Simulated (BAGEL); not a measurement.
# CH3BCl2 (BCl2Me) at B3LYP/def2-SVPD (density fitting with qzvpp-jkfit)

Aim: the energy change on altering one bond length of CH3BCl2 (BCl2Me) at B3LYP/def2-SVPD (density fitting with qzvpp-jkfit), from 2 runs. 

The results are computed with BAGEL 1.2.2.

2 further runs of the same task are left out: 2 set aside as unsound or not needed.

### 1 The system as given

The species is CH3BCl2 (7 atoms), meant as a singlet with charge 0. SMILES: `CB(Cl)Cl`. The coordinates come from a GFN2-xTB relaxation.

Bond lengths: B1–Cl2 1.720 Å, B1–Cl3 1.718 Å, B1–C4 1.581 Å, C4–H5 1.090 Å, C4–H6 1.087 Å, C4–H7 1.087 Å. Angles: Cl2–B1–Cl3 118.1°, Cl2–B1–C4 120.8°, Cl3–B1–C4 121.1°, B1–C4–H5 110.0°, B1–C4–H6 112.7°, B1–C4–H7 112.3°, H5–C4–H6 106.7°, H5–C4–H7 106.3°, H6–C4–H7 108.5°.

### 2 The energy at B3LYP/def2-SVPD (density fitting with qzvpp-jkfit)

Input file input.json:

```json
{ "bagel": [

{
  "title": "molecule",
  "basis": "def2-svpd.json",
  "df_basis": "qzvpp-jkfit",
  "angstrom": "true",
  "geometry": [
    { "atom": "B", "xyz": [    0.407670,    0.714760,    0.010450 ] },
    { "atom": "Cl", "xyz": [    2.127200,    0.742520,    0.021440 ] },
    { "atom": "Cl", "xyz": [   -0.425000,    2.216380,   -0.044730 ] },
    { "atom": "C", "xyz": [   -0.380800,   -0.655270,    0.017870 ] },
    { "atom": "H", "xyz": [   -0.469810,   -1.039470,   -0.998600 ] },
    { "atom": "H", "xyz": [   -1.392140,   -0.555210,    0.403330 ] },
    { "atom": "H", "xyz": [    0.132870,   -1.423710,    0.590240 ] }
  ]
},
{ "title": "ks", "xc_func": "b3lyp" },
{ "title": "print", "file": "orbitals.molden", "orbitals": "true" }

]}
```

The basis set def2-SVPD is read from a file made from the Basis Set Exchange's data (not shown).

Launch:

```sh
BAGEL_NUM_THREADS=1 BAGEL input.json > input.out
```

Log:

```text
* using 1 threads per process

  ===============================================================
  ===============================================================

  *** Geometry ***

  { "atom" : "B", "xyz" : [      0.770385,      1.350701,      0.019748 ] },
  { "atom" : "Cl", "xyz" : [      4.019825,      1.403159,      0.040516 ] },
  { "atom" : "Cl", "xyz" : [     -0.803134,      4.188351,     -0.084527 ] },
  { "atom" : "C", "xyz" : [     -0.719608,     -1.238281,      0.033769 ] },
  { "atom" : "H", "xyz" : [     -0.887812,     -1.964314,     -1.887081 ] },
  { "atom" : "H", "xyz" : [     -2.630763,     -1.049195,      0.762183 ] },
  { "atom" : "H", "xyz" : [      0.251088,     -2.690422,      1.115392 ] },

  Number of auxiliary basis functions:      460

  Since a DF basis is specified, we compute 2- and 3-index integrals:
    o Being stored without compression. Storage requirement is 0.051 GB

  Number of basis functions:      118
  Number of electrons      :       48

    * METHOD: MOLECULE                             0.38

  *** Kohn-Sham DFT ***

    * Removing 13222 points whose weight is below 1.00e-10
    * Grid points: 91120

  === Nuclear Repulsion ===
   181.2649745021

       - DIIS with orbital gradients will be used.

  === KS iteration (b3lyp / def2-svpd.json) ===
      0       -950.04588216          0.09619772           0.65
      1       -907.47368622          0.18151348           0.64
      2       -914.82673838          0.09206636           0.64
      3       -922.99568029          0.20063043           0.64
      4       -924.48980693          0.19854969           0.64
      5       -926.74981695          0.19843810           0.64
      6       -925.57756946          0.19941908           0.64
      7       -917.29636789          0.20372481           0.64
      8       -951.44263524          0.09144920           0.64
      9       -939.29377018          0.19309909           0.64
     10       -940.54919298          0.19849953           0.64
     11       -941.98191152          0.19431402           0.64
     12       -960.51151802          0.15292332           0.64
     13       -959.44486798          0.16387592           0.63
     14       -946.43187483          0.10124957           0.64
     15       -962.76609657          0.12109458           0.64
     16       -973.96138248          0.08297119           0.64
     17       -982.65918305          0.05859441           0.64
     18       -979.48018952          0.07438975           0.64
     19       -980.06166223          0.06723883           0.64
     20       -962.48957234          0.12911666           0.63
     21       -984.64228964          0.01845630           0.63
     22       -984.88615553          0.01184402           0.63
     23       -984.95731486          0.00335254           0.63
     24       -984.96457352          0.00131871           0.63
     25       -984.96595143          0.00034597           0.64
     26       -984.96606793          0.00004398           0.64
     27       -984.96606863          0.00002666           0.63
     28       -984.96606911          0.00000319           0.63
     29       -984.96606911          0.00000144           0.63
     30       -984.96606912          0.00000040           0.63
     31       -984.96606912          0.00000007           0.63
     32       -984.96606912          0.00000004           0.63
     33       -984.96606912          0.00000001           0.63
    * SCF iteration converged.

    * Permanent dipole moment:
           (    0.244629,     0.424797,     0.010381) a.u.

    * METHOD: KS                                  22.36

    * METHOD: PRINT                                0.08

  ===============================================================
```

Wall time 23 s (1 thread of Arm Neoverse N1, shared host); peak memory 0.5 GiB.

### 3 The distorted shape

Input file input.json:

```json
{ "bagel" : [

{
  "title" : "molecule",
  "basis" : "def2-svpd.json",
  "df_basis" : "qzvpp-jkfit",
  "angstrom" : "true",
  "geometry" : [
    { "atom" : "B", "xyz" : [       0.330600,       0.830055,      -0.075427 ] },
    { "atom" : "Cl", "xyz" : [       2.050130,       0.857815,      -0.064437 ] },
    { "atom" : "Cl", "xyz" : [      -0.502070,       2.331675,      -0.130607 ] },
    { "atom" : "C", "xyz" : [      -0.457870,      -0.539975,      -0.068007 ] },
    { "atom" : "H", "xyz" : [      -0.546880,      -0.924175,      -1.084477 ] },
    { "atom" : "H", "xyz" : [      -1.469210,      -0.439915,       0.317453 ] },
    { "atom" : "H", "xyz" : [       0.132870,      -1.423710,       0.590240 ] }
  ]
},

{
  "title" : "ks",
  "xc_func" : "b3lyp"
},

{
  "title" : "print",
  "file" : "orbitals.molden",
  "orbitals" : "true"
}

]}
```

The basis set def2-SVPD is read from a file made from the Basis Set Exchange's data (not shown).

Launch:

```sh
BAGEL_NUM_THREADS=1 BAGEL input.json > input.out
```

Log:

```text
* using 1 threads per process

  ===============================================================
  ===============================================================

  *** Geometry ***

  { "atom" : "B", "xyz" : [      0.624743,      1.568577,     -0.142536 ] },
  { "atom" : "Cl", "xyz" : [      3.874184,      1.621035,     -0.121768 ] },
  { "atom" : "Cl", "xyz" : [     -0.948775,      4.406227,     -0.246811 ] },
  { "atom" : "C", "xyz" : [     -0.865249,     -1.020405,     -0.128515 ] },
  { "atom" : "H", "xyz" : [     -1.033453,     -1.746438,     -2.049365 ] },
  { "atom" : "H", "xyz" : [     -2.776405,     -0.831319,      0.599899 ] },
  { "atom" : "H", "xyz" : [      0.251088,     -2.690422,      1.115392 ] },

  Number of auxiliary basis functions:      460

  Since a DF basis is specified, we compute 2- and 3-index integrals:
    o Being stored without compression. Storage requirement is 0.051 GB

  Number of basis functions:      118
  Number of electrons      :       48

    * METHOD: MOLECULE                             0.39

  *** Kohn-Sham DFT ***

    * Removing 13014 points whose weight is below 1.00e-10
    * Grid points: 91328

  === Nuclear Repulsion ===
   180.6400289565

       - DIIS with orbital gradients will be used.

  === KS iteration (b3lyp / def2-svpd.json) ===
      0       -950.21603091          0.09468389           0.78
      1       -909.05862184          0.17805899           0.66
      2       -915.30584694          0.09217808           0.66
      3       -925.09332381          0.19794325           0.71
      4       -927.55828985          0.19623925           0.76
      5       -928.15053949          0.19731118           0.68
      6       -927.45478766          0.19816201           0.65
      7       -919.60591322          0.19527963           0.66
      8       -951.58847816          0.09114739           0.71
      9       -943.29953527          0.18487770           0.73
     10       -944.83642994          0.18951040           0.66
     11       -943.99062266          0.19225827           0.67
     12       -948.48551377          0.18983983           0.65
     13       -951.61543045          0.18632742           0.66
     14       -946.28815243          0.10367743           0.67
     15       -958.66401879          0.13021716           0.65
     16       -974.98873363          0.07659863           0.69
     17       -978.15022159          0.08510770           0.75
     18       -984.51815925          0.02552087           0.69
     19       -984.67901830          0.01769118           0.66
     20       -984.87916938          0.00932702           0.66
     21       -984.94562720          0.00401937           0.70
     22       -984.95541238          0.00070683           0.74
     23       -984.95585817          0.00009111           0.67
     24       -984.95586421          0.00003376           0.65
     25       -984.95586549          0.00001102           0.67
     26       -984.95586560          0.00000254           0.73
     27       -984.95586561          0.00000125           0.70
     28       -984.95586561          0.00000026           0.65
     29       -984.95586561          0.00000008           0.67
     30       -984.95586561          0.00000003           0.70
     31       -984.95586561          0.00000001           0.68
     32       -984.95586561          0.00000000           0.65
    * SCF iteration converged.

    * Permanent dipole moment:
           (    0.259019,     0.398949,     0.024087) a.u.

    * METHOD: KS                                  23.53

    * METHOD: PRINT                                0.09

  ===============================================================
```

Wall time 24 s (1 thread of Arm Neoverse N1, shared host); peak memory 0.5 GiB.

### 4 Results

Level: B3LYP/def2-SVPD (density fitting with qzvpp-jkfit).

| quantity | value |
| --- | --- |
| first shape: total energy | -984.96607 Eh |
| first shape: dipole moment | 1.25 D |
| first shape: HOMO energy | -8.76 eV |
| first shape: LUMO energy | -1.46 eV |
| first shape: HOMO–LUMO gap | 7.30 eV |
| distorted shape: total energy | -984.95587 Eh |
| distorted shape: dipole moment | 1.21 D |
| distorted shape: HOMO energy | -8.75 eV |
| distorted shape: LUMO energy | -1.49 eV |
| distorted shape: HOMO–LUMO gap | 7.25 eV |
| energy change with the C4–H7 bond stretched from 1.087 to 1.250 Å | 0.278 eV |

In words: With the C4–H7 bond stretched from 1.087 to 1.250 Å the energy rises by 0.28 eV (6.4 kcal/mol). The first shape isn't relaxed at this level, so the change isn't measured from a minimum.
